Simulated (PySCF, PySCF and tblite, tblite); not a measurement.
# C₉H₁₁Cl: conformers and averaged spectra, part 2 of 3

PySCF and tblite. Atoms count from 0. The steps go on from the part before.

### Step 5. Shieldings, conformer 1: PBE0/pcSseg-1

The job: settings as JSON, then the geometry in Å.

```
{"job": {"xc": "PBE0", "basis": "pcSseg-1", "kind": "nmr", "pop": true}, "charge": 0, "multiplicity": 1}
C      3.425145     0.733814     0.231459
C      2.706854    -0.299163     0.626666
C      1.681226    -0.990093    -0.223437
C      0.337801    -0.907169     0.433730
C     -0.687243    -0.222818    -0.055605
C     -0.892075     0.617482    -1.296499
C     -2.299054     0.958564    -0.768362
Cl    -3.646259     0.490704    -1.836194
C     -2.055991     0.028479     0.394712
C     -2.823852    -0.398999     1.384034
H      4.146986     1.206721     0.875369
H      3.327799     1.146981    -0.759300
H      2.819836    -0.695486     1.627373
H      1.647273    -0.536796    -1.214396
H      1.960523    -2.044058    -0.326477
H      0.232729    -1.422936     1.378676
H     -0.902148     0.045776    -2.223035
H     -0.225558     1.471733    -1.406389
H     -2.459258     2.003711    -0.502953
H     -3.846637    -0.076666     1.479759
H     -2.457017    -1.092838     2.120333
```

Standard output:

```text
coarse grid: 18224 points
cycle   1  E = -808.9313697334  dE =  1.455e+00  |g| = 4.431e-01  |ddm| = 4.427e+00
cycle   2  E = -808.9353270808  dE = -3.957e-03  |g| = 4.507e-01  |ddm| = 9.267e-01
cycle   3  E = -808.9854402477  dE = -5.011e-02  |g| = 7.405e-02  |ddm| = 4.727e-01
cycle   4  E = -808.9863774738  dE = -9.372e-04  |g| = 4.368e-02  |ddm| = 1.158e-01
cycle   5  E = -808.9868357247  dE = -4.583e-04  |g| = 1.170e-02  |ddm| = 5.002e-02
cycle   6  E = -808.9868662954  dE = -3.057e-05  |g| = 3.083e-03  |ddm| = 1.287e-02
cycle   7  E = -808.9868683353  dE = -2.040e-06  |g| = 1.127e-03  |ddm| = 3.759e-03
final grid: 171712 points
cycle   8  E = -809.0481277420  dE = -5.153e-05  |g| = 9.053e-03  |ddm| = 4.701e-02
cycle   9  E = -809.0481205368  dE =  7.205e-06  |g| = 1.033e-02  |ddm| = 1.982e-02
cycle  10  E = -809.0481483916  dE = -2.785e-05  |g| = 2.178e-03  |ddm| = 1.186e-02
cycle  11  E = -809.0481495648  dE = -1.173e-06  |g| = 3.816e-04  |ddm| = 2.094e-03
cycle  12  E = -809.0481495993  dE = -3.453e-08  |g| = 1.021e-04  |ddm| = 4.364e-04
cycle  13  E = -809.0481496016  dE = -2.279e-09  |g| = 3.784e-05  |ddm| = 1.467e-04
cycle  14  E = -809.0481496019  dE = -3.424e-10  |g| = 1.158e-05  |ddm| = 4.567e-05
converged SCF energy = -809.0481496019

GIAO shielding tensors (ppm)
atom      isotropic    diamagn.    paramagn.     s11        s22        s33       span
  0 C       66.117     253.346    -187.229    -43.543     84.528    157.366    200.909
  1 C       42.663     257.483    -214.820    -79.363     50.791    156.562    235.925
  2 C      146.063     248.588    -102.525    129.588    145.016    163.584     33.996
  3 C       58.534     259.649    -201.115    -44.411     60.982    159.031    203.443
  4 C       45.947     254.839    -208.892    -52.953     56.529    134.264    187.216
  5 C      145.807     245.802     -99.995    124.327    143.573    169.520     45.193
  6 C      129.819     251.140    -121.321    103.038    131.597    154.821     51.783
  7 Cl     757.906    1145.534    -387.628    552.033    661.859   1059.827    507.795
  8 C       28.505     259.026    -230.521    -78.555     35.967    128.104    206.659
  9 C       72.459     255.196    -182.737    -33.311     76.424    174.265    207.575
 10 H       26.487      27.886      -1.399     23.814     25.357     30.291      6.477
 11 H       26.362      31.770      -5.408     23.058     25.841     30.187      7.129
 12 H       25.650      30.861      -5.211     23.362     25.207     28.382      5.021
 13 H       28.995      33.815      -4.820     25.747     30.354     30.884      5.137
 14 H       28.675      30.124      -1.450     25.015     27.044     33.965      8.949
 15 H       25.513      35.474      -9.961     23.016     24.542     28.981      5.965
 16 H       28.868      29.062      -0.194     24.788     30.023     31.793      7.006
 17 H       28.459      30.877      -2.418     24.284     28.274     32.820      8.536
 18 H       27.065      29.612      -2.547     22.288     26.825     32.082      9.794
 19 H       26.209      28.179      -1.970     23.058     24.870     30.700      7.642
 20 H       25.931      32.951      -7.020     23.608     24.561     29.625      6.016
```

Run time: 64 s. Hardware: 1 thread of Arm Neoverse V1, shared host.

Key values: HOMO -6.68 eV, LUMO -1.41 eV; dipole 2.16 D.

Orbitals, density, ELF and potential are computed afterwards from the orbital file.

Frontier orbitals at PBE0/pcSseg-1, with the share of their density that lies nearest to each atom:

| orbital | energy (eV) | lies on |
| --- | --- | --- |
| HOMO | -6.68 | C3, C9 about 24 % each; C4 18 %; C8 11 % |
| LUMO | -1.41 | C3, C9 about 19 % each; C8 14 %; C4 10 % |

ELF in a plane through or near 9 of the atoms.

Ten even steps from ' ' (0.00) to '@' (1.00):
```
                                                        
                                                        
                                                        
                                                        
              ..          %%@@**        ..====--        
          ..%%@@**      --@@@@@@--      ::++**++..      
          ++@@@@@@==    ::@@@@@@**++==--::**##**--      
        ..==@@@@@@::      ++%%****##::--====##**--      
        ::==##%%++..      ..--++====++::--::++++::      
        --++--==##==..    --++++::**@@%%::  ....        
        ::==##%%==++==  ==%%##**%%::..++                
          ..--**==++::..++****==**++##%%++%%%%==        
            **@@@@%%..  ==++::  ..++**::##@@@@@@        
            @@@@@@@@    ++##--    ++##==##@@@@%%        
            **@@@@++    ++##::  ::@@@@@@==--==..        
              ::::      ..--    --@@@@@@--              
                                  ##@@%%..              
                                                        
                                                        
                                                        
```
The map spans 13.4 Å across and 10.2 Å up, centred on the molecule. Atoms in the plane (x, y in Å): C1 (-2.7, -0.5), C6 (2.4, 1.0), C8 (2.0, -0.4), C9 (2.7, -1.5), H11 (-3.2, 1.5), H12 (-2.9, -1.6), H17 (0.3, 2.0), H19 (3.8, -1.5), H20 (2.3, -2.5).

log10 of the density (e/Å³) in the same plane.

Ten even steps from ' ' (-4.0) to '@' (1.2):
```
                                                        
                                                        
                            ....        ......          
                        ..::----::::::::------::..      
        ....::--::::....--==++++==----==========::..    
        ::--======--::::==++****++++++++++++++==--::    
      ::--==****++==----==**%%####************++==--    
    ..::==++##%%**++==--==**########%%%%##****++==--    
    ::--++**##%%##++======++**######@@%%****++++--::    
    ::--++**%%%%##**++++++****######%%##**++====--..    
    ::--++**##%%%%##**++****######%%%%##++++==--::      
    ..::==++**##%%##**++********####%%%%##**++==::..    
      ::--==**##%%##++++******++**##%%@@%%##**++::..    
        ::--++**##**====++++++==++**##%%####**==::..    
        ..::==++++==----======--==**####**++==--..      
          ..::------::::--------==******++==--::        
              ................::--======--::..          
                                ..::::::....            
                                                        
                                                        
```
The map spans 13.4 Å across and 10.2 Å up, centred on the molecule. Atoms in the plane (x, y in Å): C1 (-2.7, -0.5), C6 (2.4, 1.0), C8 (2.0, -0.4), C9 (2.7, -1.5), H11 (-3.2, 1.5), H12 (-2.9, -1.6), H17 (0.3, 2.0), H19 (3.8, -1.5), H20 (2.3, -2.5).

On the surface of density 0.002 e/bohr³ the electrostatic potential runs from -0.85 V near Cl7 to 0.92 V near H18.

### Step 6. Shieldings, conformer 2: PBE0/pcSseg-1

The job: settings as JSON, then the geometry in Å.

```
{"job": {"xc": "PBE0", "basis": "pcSseg-1", "kind": "nmr", "pop": false}, "charge": 0, "multiplicity": 1}
C      3.368904    -0.700115     0.688395
C      2.639531     0.396792     0.747879
C      1.734460     0.870097    -0.351259
C      0.322535     0.947009     0.141526
C     -0.681401     0.240420    -0.359768
C     -0.803559    -0.758121    -1.489401
C     -2.320997    -0.794139    -1.222821
Cl    -2.980975    -2.394171    -0.801126
C     -2.107994     0.136107    -0.053760
C     -2.914686     0.609266     0.882491
H      4.003225    -1.008269     1.501923
H      3.367355    -1.336067    -0.181722
H      2.653829     1.018466     1.633617
H      2.054193     1.871030    -0.662103
H      1.800075     0.199153    -1.207946
H      0.141654     1.613633     0.973926
H     -0.304058    -1.705821    -1.295576
H     -0.523197    -0.397577    -2.478246
H     -2.946668    -0.399691    -2.023839
H     -3.958506     0.346494     0.909007
H     -2.552641     1.262445     1.657508
```

Standard output:

```text
coarse grid: 18224 points
cycle   1  E = -808.9313711856  dE =  1.456e+00  |g| = 4.443e-01  |ddm| = 4.427e+00
cycle   2  E = -808.9347599362  dE = -3.389e-03  |g| = 4.544e-01  |ddm| = 9.400e-01
cycle   3  E = -808.9857143520  dE = -5.095e-02  |g| = 7.478e-02  |ddm| = 4.858e-01
cycle   4  E = -808.9866813844  dE = -9.670e-04  |g| = 4.369e-02  |ddm| = 1.168e-01
cycle   5  E = -808.9871415649  dE = -4.602e-04  |g| = 1.168e-02  |ddm| = 5.006e-02
cycle   6  E = -808.9871719021  dE = -3.034e-05  |g| = 3.126e-03  |ddm| = 1.310e-02
cycle   7  E = -808.9871740161  dE = -2.114e-06  |g| = 1.124e-03  |ddm| = 3.804e-03
final grid: 171712 points
cycle   8  E = -809.0480247426  dE = -5.103e-05  |g| = 9.015e-03  |ddm| = 4.821e-02
cycle   9  E = -809.0480179673  dE =  6.775e-06  |g| = 1.021e-02  |ddm| = 1.963e-02
cycle  10  E = -809.0480451849  dE = -2.722e-05  |g| = 2.140e-03  |ddm| = 1.165e-02
cycle  11  E = -809.0480463194  dE = -1.134e-06  |g| = 3.756e-04  |ddm| = 2.069e-03
cycle  12  E = -809.0480463528  dE = -3.340e-08  |g| = 1.000e-04  |ddm| = 4.200e-04
cycle  13  E = -809.0480463549  dE = -2.143e-09  |g| = 3.849e-05  |ddm| = 1.452e-04
cycle  14  E = -809.0480463553  dE = -3.577e-10  |g| = 1.143e-05  |ddm| = 4.553e-05
converged SCF energy = -809.0480463553

GIAO shielding tensors (ppm)
atom      isotropic    diamagn.    paramagn.     s11        s22        s33       span
  0 C       65.427     253.134    -187.707    -44.950     83.650    157.581    202.530
  1 C       43.031     257.306    -214.274    -78.578     51.563    156.110    234.688
  2 C      145.897     248.572    -102.675    130.136    144.924    162.630     32.495
  3 C       58.343     259.418    -201.075    -44.487     61.071    158.446    202.934
  4 C       46.516     254.157    -207.641    -51.939     57.278    134.210    186.149
  5 C      145.784     246.048    -100.263    124.364    143.735    169.255     44.892
  6 C      129.852     255.231    -125.379    103.325    131.585    154.645     51.320
  7 Cl     757.801    1146.410    -388.609    552.417    661.477   1059.509    507.092
  8 C       28.554     259.169    -230.615    -78.495     35.988    128.169    206.664
  9 C       72.527     255.764    -183.237    -33.309     76.624    174.267    207.577
 10 H       26.436      27.854      -1.418     23.739     25.351     30.217      6.478
 11 H       26.310      31.567      -5.257     23.009     25.804     30.118      7.109
 12 H       25.611      30.905      -5.294     23.407     25.168     28.257      4.850
 13 H       28.693      29.982      -1.289     24.945     27.073     34.060      9.116
 14 H       28.998      33.756      -4.757     25.697     30.314     30.983      5.286
 15 H       25.546      35.499      -9.953     23.147     24.484     29.007      5.860
 16 H       28.861      29.577      -0.716     24.757     30.021     31.805      7.048
 17 H       28.453      29.824      -1.371     24.571     28.200     32.588      8.017
 18 H       27.058      30.067      -3.009     22.322     26.679     32.173      9.851
 19 H       26.208      28.211      -2.003     23.080     24.849     30.695      7.615
 20 H       25.929      33.373      -7.444     23.681     24.477     29.628      5.947
```

Run time: 47 s. Hardware: 1 thread of Arm Neoverse V1, shared host.

Key values: HOMO -6.67 eV, LUMO -1.40 eV; dipole 2.30 D.

### Step 7. Shieldings, conformer 3: PBE0/pcSseg-1

The job: settings as JSON, then the geometry in Å.

```
{"job": {"xc": "PBE0", "basis": "pcSseg-1", "kind": "nmr", "pop": false}, "charge": 0, "multiplicity": 1}
C      3.883245    -0.378422     0.073456
C      2.697025     0.183255     0.205235
C      1.626728     0.167402    -0.847008
C      0.434705    -0.588235    -0.343836
C     -0.747910    -0.040872    -0.096519
C     -1.305105     1.360042    -0.224379
C     -2.616858     0.837488     0.393057
Cl    -4.064452     1.024112    -0.628855
C     -2.023213    -0.549857     0.407848
C     -2.512922    -1.738470     0.721803
H      4.618446    -0.350849     0.859620
H      4.173871    -0.885072    -0.832587
H      2.424124     0.683158     1.125495
H      1.335399     1.191983    -1.089188
H      2.010620    -0.313542    -1.749950
H      0.588463    -1.641212    -0.151029
H     -1.413698     1.701251    -1.252603
H     -0.801424     2.129716     0.358902
H     -2.870640     1.246646     1.371123
H     -3.531118    -1.856285     1.051567
H     -1.914205    -2.629756     0.647376
```

Standard output:

```text
coarse grid: 18224 points
cycle   1  E = -808.9339060480  dE =  1.451e+00  |g| = 4.395e-01  |ddm| = 4.424e+00
cycle   2  E = -808.9380032333  dE = -4.097e-03  |g| = 4.465e-01  |ddm| = 9.180e-01
cycle   3  E = -808.9868749781  dE = -4.887e-02  |g| = 8.167e-02  |ddm| = 4.698e-01
cycle   4  E = -808.9880804437  dE = -1.205e-03  |g| = 4.570e-02  |ddm| = 1.258e-01
cycle   5  E = -808.9885818889  dE = -5.014e-04  |g| = 1.151e-02  |ddm| = 5.019e-02
cycle   6  E = -808.9886111718  dE = -2.928e-05  |g| = 2.898e-03  |ddm| = 1.215e-02
cycle   7  E = -808.9886130139  dE = -1.842e-06  |g| = 9.927e-04  |ddm| = 3.721e-03
final grid: 171712 points
cycle   8  E = -809.0489714364  dE = -5.547e-05  |g| = 8.918e-03  |ddm| = 4.869e-02
cycle   9  E = -809.0489637703  dE =  7.666e-06  |g| = 1.031e-02  |ddm| = 1.992e-02
cycle  10  E = -809.0489914747  dE = -2.770e-05  |g| = 2.277e-03  |ddm| = 1.221e-02
cycle  11  E = -809.0489927388  dE = -1.264e-06  |g| = 3.839e-04  |ddm| = 2.204e-03
cycle  12  E = -809.0489927726  dE = -3.381e-08  |g| = 1.106e-04  |ddm| = 4.250e-04
cycle  13  E = -809.0489927752  dE = -2.623e-09  |g| = 4.017e-05  |ddm| = 1.447e-04
cycle  14  E = -809.0489927756  dE = -3.549e-10  |g| = 1.292e-05  |ddm| = 4.323e-05
converged SCF energy = -809.0489927756

GIAO shielding tensors (ppm)
atom      isotropic    diamagn.    paramagn.     s11        s22        s33       span
  0 C       64.310     251.982    -187.672    -47.325     83.281    156.975    204.300
  1 C       41.931     256.494    -214.563    -81.089     53.117    153.765    234.854
  2 C      146.587     248.916    -102.329    127.928    145.979    165.855     37.927
  3 C       56.757     258.212    -201.455    -47.544     63.113    154.703    202.246
  4 C       45.591     254.208    -208.617    -53.276     56.343    133.707    186.984
  5 C      145.829     245.684     -99.855    124.050    144.157    169.280     45.230
  6 C      129.914     252.268    -122.355    103.249    131.479    155.014     51.765
  7 Cl     757.193    1145.320    -388.126    550.763    661.066   1059.751    508.989
  8 C       28.851     258.556    -229.705    -78.247     36.481    128.318    206.565
  9 C       71.959     255.324    -183.365    -33.870     75.507    174.242    208.112
 10 H       26.401      27.981      -1.580     23.391     25.386     30.426      7.035
 11 H       26.258      30.214      -3.956     22.721     25.758     30.295      7.574
 12 H       25.875      32.397      -6.522     23.035     24.874     29.715      6.681
 13 H       28.750      32.483      -3.733     24.819     29.411     32.021      7.203
 14 H       28.951      32.391      -3.440     25.404     28.132     33.317      7.913
 15 H       25.720      35.435      -9.716     22.987     24.688     29.484      6.498
 16 H       28.856      28.701       0.155     24.799     29.917     31.851      7.051
 17 H       28.432      30.083      -1.651     24.499     28.191     32.608      8.109
 18 H       27.044      29.414      -2.370     22.233     26.724     32.176      9.943
 19 H       26.194      27.823      -1.629     23.041     24.909     30.631      7.591
 20 H       25.901      33.242      -7.341     23.621     24.519     29.564      5.943
```

It took 48 s on 1 thread of Arm Neoverse V1, shared host.

This run: HOMO -6.70 eV, LUMO -1.46 eV; dipole 2.05 D.

### Step 8. Shieldings, conformer 4: PBE0/pcSseg-1

The job: settings as JSON, then the geometry in Å.

```
{"job": {"xc": "PBE0", "basis": "pcSseg-1", "kind": "nmr", "pop": false}, "charge": 0, "multiplicity": 1}
C      2.796785     0.625674     1.057128
C      2.888206     0.245488    -0.202832
C      1.792483    -0.415729    -0.991364
C      0.652868    -0.880622    -0.144628
C     -0.569431    -0.367543    -0.189663
C     -1.215734     0.737683    -0.995805
C     -2.498732     0.516506    -0.171058
Cl    -3.941837     0.069225    -1.115750
C     -1.815577    -0.632652     0.529075
C     -2.230379    -1.527112     1.411817
H      3.617351     1.102599     1.565479
H      1.897736     0.477061     1.632111
H      3.801268     0.415504    -0.759415
H      1.434594     0.288384    -1.748233
H      2.222275    -1.273882    -1.519199
H      0.870619    -1.680057     0.550575
H     -1.333473     0.505202    -2.052985
H     -0.769717     1.725801    -0.890797
H     -2.791878     1.346649     0.471895
H     -3.242796    -1.525990     1.778490
H     -1.573551    -2.293968     1.784686
```

Standard output:

```text
coarse grid: 18224 points
cycle   1  E = -808.9314377933  dE =  1.457e+00  |g| = 4.455e-01  |ddm| = 4.444e+00
cycle   2  E = -808.9326528022  dE = -1.215e-03  |g| = 4.646e-01  |ddm| = 9.536e-01
cycle   3  E = -808.9857510339  dE = -5.310e-02  |g| = 8.166e-02  |ddm| = 5.032e-01
cycle   4  E = -808.9869564063  dE = -1.205e-03  |g| = 4.565e-02  |ddm| = 1.228e-01
cycle   5  E = -808.9874504092  dE = -4.940e-04  |g| = 1.168e-02  |ddm| = 4.996e-02
cycle   6  E = -808.9874803263  dE = -2.992e-05  |g| = 3.388e-03  |ddm| = 1.340e-02
cycle   7  E = -808.9874828583  dE = -2.532e-06  |g| = 1.140e-03  |ddm| = 3.898e-03
final grid: 171712 points
cycle   8  E = -809.0488000005  dE = -5.293e-05  |g| = 8.823e-03  |ddm| = 5.118e-02
cycle   9  E = -809.0487944863  dE =  5.514e-06  |g| = 9.866e-03  |ddm| = 1.933e-02
cycle  10  E = -809.0488196875  dE = -2.520e-05  |g| = 1.943e-03  |ddm| = 1.132e-02
cycle  11  E = -809.0488205589  dE = -8.714e-07  |g| = 4.148e-04  |ddm| = 1.975e-03
cycle  12  E = -809.0488205989  dE = -3.997e-08  |g| = 1.142e-04  |ddm| = 4.359e-04
cycle  13  E = -809.0488206015  dE = -2.593e-09  |g| = 4.866e-05  |ddm| = 1.449e-04
cycle  14  E = -809.0488206020  dE = -5.612e-10  |g| = 1.300e-05  |ddm| = 5.701e-05
converged SCF energy = -809.0488206020

GIAO shielding tensors (ppm)
atom      isotropic    diamagn.    paramagn.     s11        s22        s33       span
  0 C       65.045     256.110    -191.064    -47.547     73.073    169.610    217.157
  1 C       42.083     256.079    -213.996    -77.802     46.912    157.140    234.942
  2 C      150.541     249.988     -99.447    138.703    147.198    165.721     27.019
  3 C       58.284     258.406    -200.123    -46.061     59.272    161.639    207.700
  4 C       42.679     255.498    -212.819    -61.125     55.084    134.078    195.203
  5 C      146.023     246.106    -100.082    124.470    144.140    169.460     44.990
  6 C      129.810     250.465    -120.655    103.083    131.307    155.040     51.957
  7 Cl     757.027    1145.413    -388.386    549.685    661.463   1059.934    510.250
  8 C       29.057     258.785    -229.728    -78.065     36.931    128.305    206.369
  9 C       72.015     255.157    -183.142    -33.742     75.579    174.208    207.950
 10 H       26.311      27.776      -1.465     24.132     25.455     29.345      5.213
 11 H       26.395      34.191      -7.796     23.784     24.857     30.544      6.760
 12 H       25.442      28.385      -2.943     23.868     25.013     27.445      3.577
 13 H       28.825      32.655      -3.829     24.537     29.758     32.181      7.644
 14 H       28.839      30.195      -1.357     24.375     27.538     34.602     10.228
 15 H       25.476      35.272      -9.796     23.004     25.043     28.381      5.378
 16 H       28.884      28.942      -0.058     24.628     30.016     32.008      7.380
 17 H       28.489      30.491      -2.003     24.562     28.434     32.470      7.908
 18 H       27.027      29.407      -2.380     22.184     26.802     32.096      9.912
 19 H       26.159      28.152      -1.993     23.018     24.887     30.573      7.555
 20 H       25.838      32.782      -6.944     23.454     24.565     29.494      6.041
```

Wall time 49 s (1 thread of Arm Neoverse V1, shared host).

This run: HOMO -6.73 eV, LUMO -1.42 eV; dipole 2.09 D.

(Part 2 of 3 ends here.)
